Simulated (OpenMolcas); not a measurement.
# Pt⁶⁺ among point charges: CASSCF and CASPT2 levels and susceptibility, part 2 of 2

Aim: the splitting of the states of Pt⁶⁺ in the field of 5 point charges, its lowest levels with spin-orbit coupling and its magnetic susceptibility.

OpenMolcas 26.06; ANO-RCC-VDZP, DKH2, active space 4 electrons in 5 orbitals (5d), orbitals: per spin and parity. Surroundings: 5 point charges of -2 e arranged as a square pyramid (C4v), 2.01 Å from the ion, with the axial distance 1.708 Å. Earlier steps stand in the parts before.

**7. CASPT2: IPEA 0.25, imaginary shift 0.1 (closed shells correlated: 4f 5s 5p)**

a.inp reads:

```
>>> COPY JOB001 $Project.JobIph
&CASPT2
Multistate=5 1 2 3 4 5
NoMult
Frozen=23
IPEA=0.25
Imaginary=0.1
MaxIter=60
WThr=0.0 0.3 0.05
PrWF=0.5
NoMix
>>> COPY JOB002 $Project.JobIph
&CASPT2
Multistate=45 1 2 3 4 5 6 7 8 9 10 11 12 13 14 15 16 17 18 19 20 21 22
23 24 25 26 27 28 29 30 31 32 33 34 35 36 37 38 39 40 41 42 43 44 45
NoMult
Frozen=23
IPEA=0.25
Imaginary=0.1
MaxIter=60
WThr=0.0 0.3 0.05
PrWF=0.5
NoMix
>>> COPY JOB003 $Project.JobIph
&CASPT2
Multistate=50 1 2 3 4 5 6 7 8 9 10 11 12 13 14 15 16 17 18 19 20 21 22
23 24 25 26 27 28 29 30 31 32 33 34 35 36 37 38 39 40 41 42 43 44 45 46
47 48 49 50
NoMult
Frozen=23
IPEA=0.25
Imaginary=0.1
MaxIter=60
WThr=0.0 0.3 0.05
PrWF=0.5
NoMix
```

The log of the run:

```text
Orbital specifications:
      -----------------------

      Symmetry species                           1
                                                 a
      Frozen orbitals                           23
      Inactive orbitals                         11
      Active orbitals                            5
      Secondary orbitals                        20
      Deleted orbitals                           0
      Number of basis functions                 59
Type of calculation                        SS-CASPT2
      Fock operator                              state-specific
      IPEA shift                                 0.25
      Real shift                                 0.00
      Imaginary shift                            0.10
      The input orbitals will be transformed to quasi-canonical
Reference energy:      -18403.9370676101
      E2 (Non-variational):      -0.2065736849
      Shift correction:          -0.0000602288
      E2 (Variational):          -0.2066339136
      Total energy:          -18404.1437015238
      Residual norm:              0.0000009411
      Reference weight:           0.96745
      Contributions to the CASPT2 correlation energy
      Active & Virtual Only:         -0.0208185051
      One Inactive Excited:          -0.0889359945
      Two Inactive Excited:          -0.0968191853
Reference energy:      -18403.9099519792
      E2 (Non-variational):      -0.2059480006
      Shift correction:          -0.0000598365
      E2 (Variational):          -0.2060078371
      Total energy:          -18404.1159598163
      Residual norm:              0.0000009880
      Reference weight:           0.96758
      Contributions to the CASPT2 correlation energy
      Active & Virtual Only:         -0.0205865048
      One Inactive Excited:          -0.0886813474
      Two Inactive Excited:          -0.0966801484
::    CASPT2 Root  1     Total energy: -18404.14370152
::    CASPT2 Root  2     Total energy: -18404.11595982
::    CASPT2 Root  3     Total energy: -18404.11429632
::    CASPT2 Root  4     Total energy: -18404.09892999
::    CASPT2 Root  5     Total energy: -18404.09892999
Orbital specifications:
      -----------------------

      Symmetry species                           1
                                                 a
      Frozen orbitals                           23
      Inactive orbitals                         11
      Active orbitals                            5
      Secondary orbitals                        20
      Deleted orbitals                           0
      Number of basis functions                 59
Type of calculation                        SS-CASPT2
      Fock operator                              state-specific
      IPEA shift                                 0.25
      Real shift                                 0.00
      Imaginary shift                            0.10
      The input orbitals will be transformed to quasi-canonical
Reference energy:      -18403.8462784153
      E2 (Non-variational):      -0.2088519551
      Shift correction:          -0.0000631462
      E2 (Variational):          -0.2089151013
      Total energy:          -18404.0551935166
      Residual norm:              0.0000003102
      Reference weight:           0.96703
      Contributions to the CASPT2 correlation energy
      Active & Virtual Only:         -0.0222627078
      One Inactive Excited:          -0.0891399836
      Two Inactive Excited:          -0.0974492638
Reference energy:      -18403.8462784153
      E2 (Non-variational):      -0.2088519536
      Shift correction:          -0.0000631462
      E2 (Variational):          -0.2089150998
      Total energy:          -18404.0551935151
      Residual norm:              0.0000003102
      Reference weight:           0.96703
      Contributions to the CASPT2 correlation energy
      Active & Virtual Only:         -0.0222627054
      One Inactive Excited:          -0.0891399844
      Two Inactive Excited:          -0.0974492638
::    CASPT2 Root  1     Total energy: -18404.05519352
::    CASPT2 Root  2     Total energy: -18404.05519352
::    CASPT2 Root  3     Total energy: -18404.04751229
::    CASPT2 Root  4     Total energy: -18404.04545565
::    CASPT2 Root  5     Total energy: -18404.03787288
::    CASPT2 Root  6     Total energy: -18404.03433730
::    CASPT2 Root  7     Total energy: -18404.03433731
::    CASPT2 Root  8     Total energy: -18404.03605809
::    CASPT2 Root  9     Total energy: -18404.03105922
::    CASPT2 Root 10     Total energy: -18404.03105922
::    CASPT2 Root 11     Total energy: -18404.03129912
::    CASPT2 Root 12     Total energy: -18404.02584550
::    CASPT2 Root 13     Total energy: -18404.01840010
::    CASPT2 Root 14     Total energy: -18404.01831700
::    CASPT2 Root 15     Total energy: -18404.01504953
::    CASPT2 Root 16     Total energy: -18404.01500349
::    CASPT2 Root 17     Total energy: -18404.01500348
::    CASPT2 Root 18     Total energy: -18404.00888226
::    CASPT2 Root 19     Total energy: -18404.00888226
::    CASPT2 Root 20     Total energy: -18404.00868549
::    CASPT2 Root 21     Total energy: -18404.00451816
::    CASPT2 Root 22     Total energy: -18404.00451816
::    CASPT2 Root 23     Total energy: -18404.00508625
::    CASPT2 Root 24     Total energy: -18403.99683097
::    CASPT2 Root 25     Total energy: -18403.99464448
::    CASPT2 Root 26     Total energy: -18403.99310268
::    CASPT2 Root 27     Total energy: -18403.99310269
::    CASPT2 Root 28     Total energy: -18403.99053528
::    CASPT2 Root 29     Total energy: -18403.98148961
::    CASPT2 Root 30     Total energy: -18403.98148960
Orbital specifications:
      -----------------------

      Symmetry species                           1
                                                 a
      Frozen orbitals                           23
      Inactive orbitals                         11
      Active orbitals                            5
      Secondary orbitals                        20
      Deleted orbitals                           0
      Number of basis functions                 59
Type of calculation                        SS-CASPT2
      Fock operator                              state-specific
      IPEA shift                                 0.25
      Real shift                                 0.00
      Imaginary shift                            0.10
      The input orbitals will be transformed to quasi-canonical
Reference energy:      -18403.8004023409
      E2 (Non-variational):      -0.2101266047
      Shift correction:          -0.0000645886
      E2 (Variational):          -0.2101911932
      Total energy:          -18404.0105935341
      Residual norm:              0.0000002332
      Reference weight:           0.96653
      Contributions to the CASPT2 correlation energy
      Active & Virtual Only:         -0.0210550433
      One Inactive Excited:          -0.0940078102
      Two Inactive Excited:          -0.0950637512
Reference energy:      -18403.7991782158
      E2 (Non-variational):      -0.2113105450
      Shift correction:          -0.0000632979
      E2 (Variational):          -0.2113738429
      Total energy:          -18404.0105520587
      Residual norm:              0.0000002476
      Reference weight:           0.96648
      Contributions to the CASPT2 correlation energy
      Active & Virtual Only:         -0.0215404506
      One Inactive Excited:          -0.0934053608
      Two Inactive Excited:          -0.0963647336
::    CASPT2 Root  1     Total energy: -18404.01059353
::    CASPT2 Root  2     Total energy: -18404.01055206
::    CASPT2 Root  3     Total energy: -18404.01055205
::    CASPT2 Root  4     Total energy: -18404.00398428
::    CASPT2 Root  5     Total energy: -18403.99863997
::    CASPT2 Root  6     Total energy: -18403.99856945
::    CASPT2 Root  7     Total energy: -18403.99551434
::    CASPT2 Root  8     Total energy: -18403.99551434
::    CASPT2 Root  9     Total energy: -18403.99225143
::    CASPT2 Root 10     Total energy: -18403.98288943
::    CASPT2 Root 11     Total energy: -18403.98137075
::    CASPT2 Root 12     Total energy: -18403.98332064
::    CASPT2 Root 13     Total energy: -18403.98332063
::    CASPT2 Root 14     Total energy: -18403.97032149
::    CASPT2 Root 15     Total energy: -18403.97278128
::    CASPT2 Root 16     Total energy: -18403.97208207
::    CASPT2 Root 17     Total energy: -18403.96398656
::    CASPT2 Root 18     Total energy: -18403.96398656
::    CASPT2 Root 19     Total energy: -18403.97053719
::    CASPT2 Root 20     Total energy: -18403.94787153
::    CASPT2 Root 21     Total energy: -18403.95320705
::    CASPT2 Root 22     Total energy: -18403.94562547
::    CASPT2 Root 23     Total energy: -18403.94562547
::    CASPT2 Root 24     Total energy: -18403.94701272
::    CASPT2 Root 25     Total energy: -18403.94193145
::    CASPT2 Root 26     Total energy: -18403.94193145
::    CASPT2 Root 27     Total energy: -18403.94204858
::    CASPT2 Root 28     Total energy: -18403.93724449
::    CASPT2 Root 29     Total energy: -18403.93468247
::    CASPT2 Root 30     Total energy: -18403.93468248
```

This run took 23 s in all on 1 thread of Arm Neoverse V1, shared host.

SS-CASPT2: lowest energy less the reference's lowest, -0.2066 hartree; reference weights 0.959 to 0.968.

States without spin-orbit coupling:

```csv
state,degeneracy,E (cm-1),free-ion L (%)
quintet,1,0,D (100)
quintet,1,6089,D (100)
quintet,1,6454,D (100)
quintet,2,9826,D (100)
triplet,2,19425,H (58)
triplet,1,21111,H (78)
triplet,1,21562,H (82)
triplet,1,23227,H (74)
triplet,1,23625,P (51)
triplet,2,24003,H (53)
triplet,1,24669,F (75)
triplet,2,24722,H (45)
triplet,1,25866,H (75)
triplet,1,27500,H (66)
triplet,1,27519,F (58)
triplet,1,28236,G (72)
triplet,2,28246,H (44)
singlet,1,29214,I (84)
singlet,2,29223,I (67)
triplet,2,29589,G (55)
triplet,1,29633,G (56)
triplet,1,30423,G (100)
triplet,2,30547,F (55)
singlet,1,30664,I (89)
```

With spin-orbit coupling:

```
E (cm-1)  Degeneracy  2S+1               g
       0           1     5                
    6100           1     5                
    8570           2     5  0.00 0.00 1.18
   12190           1     5                
   13380           1     5                
   14010           2     5  0.00 0.00 1.82
   16290           1     5                
   17840           2     5  0.00 0.00 5.69
   18300           1     5                
   19130           1     5                
   19710           1     5                
   19890           1     5                
   20880           2     5  0.00 0.00 3.67
   21370           1     5                
   21430           1     3                
   21740           1     3                
   21940           2     3  0.00 0.00 1.58
   22180           1     3                
   23190           2     5  0.00 0.00 7.35
   26870           1     5                
   28970           2     3  0.00 0.00 5.62
   30050           1     3                
   30190           1     3                
   30260           1     3
```

Powder χT (cm³ K/mol): 0.00 at 2 K, 0.00 at 5 K, 0.00 at 10 K, 0.00 at 20 K, 0.01 at 50 K, 0.01 at 100 K, 0.02 at 150 K, 0.02 at 200 K, 0.03 at 250 K, 0.04 at 300 K.

**8. The methods side by side**

A. CASSCF
B. SS-CASPT2, IPEA 0.25, imaginary shift 0.1 (closed shells correlated: 4f 5s 5p)

```
method  ground state  first state of that spin (cm-1)  first gap with spin-orbit (cm-1)  χT at 300 K
     A       quintet                     quintet 5951                            5687.8         0.04
     B       quintet                     quintet 6089                            6103.2         0.04
```

**9. Summary of results**

What follows sums up all 2 parts.

| quantity | value |
| --- | --- |
| method | SS-CASPT2, IPEA 0.25, imaginary shift 0.1 (closed shells correlated: 4f 5s 5p) |
| spin-free ground state | quintet, 1-fold in its orbital part |
| first state of the same spin within the active space | quintet at 6090 cm⁻¹ |
| lowest level | 1-fold |
| next level | 6103.2 cm⁻¹ |
| χT at 300 K | 0.04 cm³ K/mol |
| effective moment at 300 K | 0.54 μB |

Cost by method:

| method | time of its own steps | time with the reference |
| --- | --- | --- |
| A. CASSCF | 27 s | 27 s |
| B. SS-CASPT2, IPEA 0.25, imaginary shift 0.1, +4f 5s 5p | 23 s | 49 s |

Times are of one thread on a shared host.

In words: The spin-free ground state (quintet) comes to 100 % from free-ion D terms and keeps the highest spin of the shell. χT at 300 K is 0.04, against 3.01 cm³ K/mol for the spin alone, so spin-orbit coupling lowers it. An active space of the d shell alone favours high spin; real ions in strong fields can be low spin. The field of point charges can differ much from that of real complexes. With metal d orbitals alone active, the gaps between spin states are rough; where two lie within a few thousand cm-1, their order is open. Point charges carry no covalency, so the field is a model and not that of real ligands.
